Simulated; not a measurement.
# KBeBr6: a trial structure relaxed

Aim: relax a trial structure of KBeBr6 and see where it ends.

Program: an electronic-structure code. Level of theory: DFT PBE, scalar-relativistic, plane waves, PAW. These are calculated values, not measurements.

## (1) The structure to begin with

It takes space group Fm-3m (No. 225, cubic). The conventional cell has a = 11.376 Å, b = 11.376 Å, c = 11.376 Å, α = 90.00°, β = 90.00°, γ = 90.00°. K (site symmetry m-3m) is surrounded by 6 Br at 2.84 Å. Be (site symmetry m-3m) has 6 Br at 2.84 Å as nearest neighbours. Br (site symmetry 4mm) has 1 K at 2.84 Å and 1 Be at 2.84 Å as nearest neighbours.

As a file:

```cif
data_structure
_symmetry_space_group_name_H-M 'P 1'
_symmetry_Int_Tables_number 1
_cell_length_a 8.0441
_cell_length_b 8.0441
_cell_length_c 8.0441
_cell_angle_alpha 60.000
_cell_angle_beta 60.000
_cell_angle_gamma 60.000
_cell_volume 368.06
loop_
_atom_site_label
_atom_site_type_symbol
_atom_site_fract_x
_atom_site_fract_y
_atom_site_fract_z
_atom_site_occupancy
K1 K 0.00000 0.00000 0.00000 1
Be1 Be 0.50000 0.50000 0.50000 1
Br1 Br 0.75000 0.25000 0.25000 1
Br2 Br 0.25000 0.75000 0.75000 1
Br3 Br 0.25000 0.75000 0.25000 1
Br4 Br 0.75000 0.25000 0.75000 1
Br5 Br 0.25000 0.25000 0.75000 1
Br6 Br 0.75000 0.75000 0.25000 1
```

A structure generator made this guess: ordered mixture on the cation sites of rhenium trioxide (Fm-3m, No. 225). The dimensions are guesses.

## (2) Probe: one point on a coarse mesh

input.yaml reads:

```yaml
crystal:
  lattice:
    - [0.0, 5.68804047, 5.68804047]
    - [5.68804047, 0.0, 5.68804047]
    - [5.68804047, 5.68804047, 0.0]
  atoms:
    - { symbol: K, position: [0.0, 0.0, 0.0] }
    - { symbol: Be, position: [0.5, 0.5, 0.5] }
    - { symbol: Br, position: [0.75, 0.25, 0.25] }
    - { symbol: Br, position: [0.25, 0.75, 0.75] }
    - { symbol: Br, position: [0.25, 0.75, 0.25] }
    - { symbol: Br, position: [0.75, 0.25, 0.75] }
    - { symbol: Br, position: [0.25, 0.25, 0.75] }
    - { symbol: Br, position: [0.75, 0.75, 0.25] }
basis:
  ecutwfc: 420
kpoints:
  mp_grid: { grid: [4, 4, 4] }
hamiltonian:
  xc: pbe
scf:
  occupations: { method: gaussian, width: 0.1 }
  lower_state_search: "off"
output:
  forces: true
  stress: true
  eigenvalues: true
```

The run is started by

```sh
$ dft run input.yaml --threads 1 --pin off --max-ram 2048MiB --backend cpu --events-out ev --progress --plain --runs-dir out
```

The program printed (excerpt; [...] marks lines left out):

```text
[...]
SCF converged after 6 iterations
Free energy (F): -18329.597417 eV
[...]
E sigma→0 (E₀):  -18329.541074 eV
Entropy (-TS):   -0.112685 eV (-14.086 meV/atom)
Fermi energy:    -1.733784 eV
[...]
--- Forces (eV/Å), atoms counted from 1 ---
  atom   1  K      0.00000000    -0.00000000     0.00000000
  atom   2  Be    -0.00000000     0.00000000     0.00000000
  atom   3  Br     1.94161571    -0.00000000     0.00000000
  atom   4  Br    -1.94161571     0.00000000    -0.00000000
  atom   5  Br     0.00000000     1.94161571    -0.00000000
  atom   6  Br    -0.00000000    -1.94161571    -0.00000000
  atom   7  Br     0.00000000    -0.00000000     1.94161571
  atom   8  Br     0.00000000     0.00000000    -1.94161571
[...]
--- Stress (GPa, compression-positive) ---
       -1.080020      -0.000000       0.000000
       -0.000000      -1.080020       0.000000
        0.000000       0.000000      -1.080020
  P = ⅓ Tr σ = -1.0800 GPa (-10.800 kbar)
--- Band table (eV; the first three rows and the last of 8) ---
[...]
```

Wall time 6.9 s (1 thread of Arm Neoverse V1, shared host); peak memory 0.51 GiB.

The probe gives pressure -1.1 GPa, largest force 1.94 eV/Å, gap on this mesh none (metal). A guess like this is first relaxed loosely on the coarse mesh.

(Part 1 of 3 ends here.)
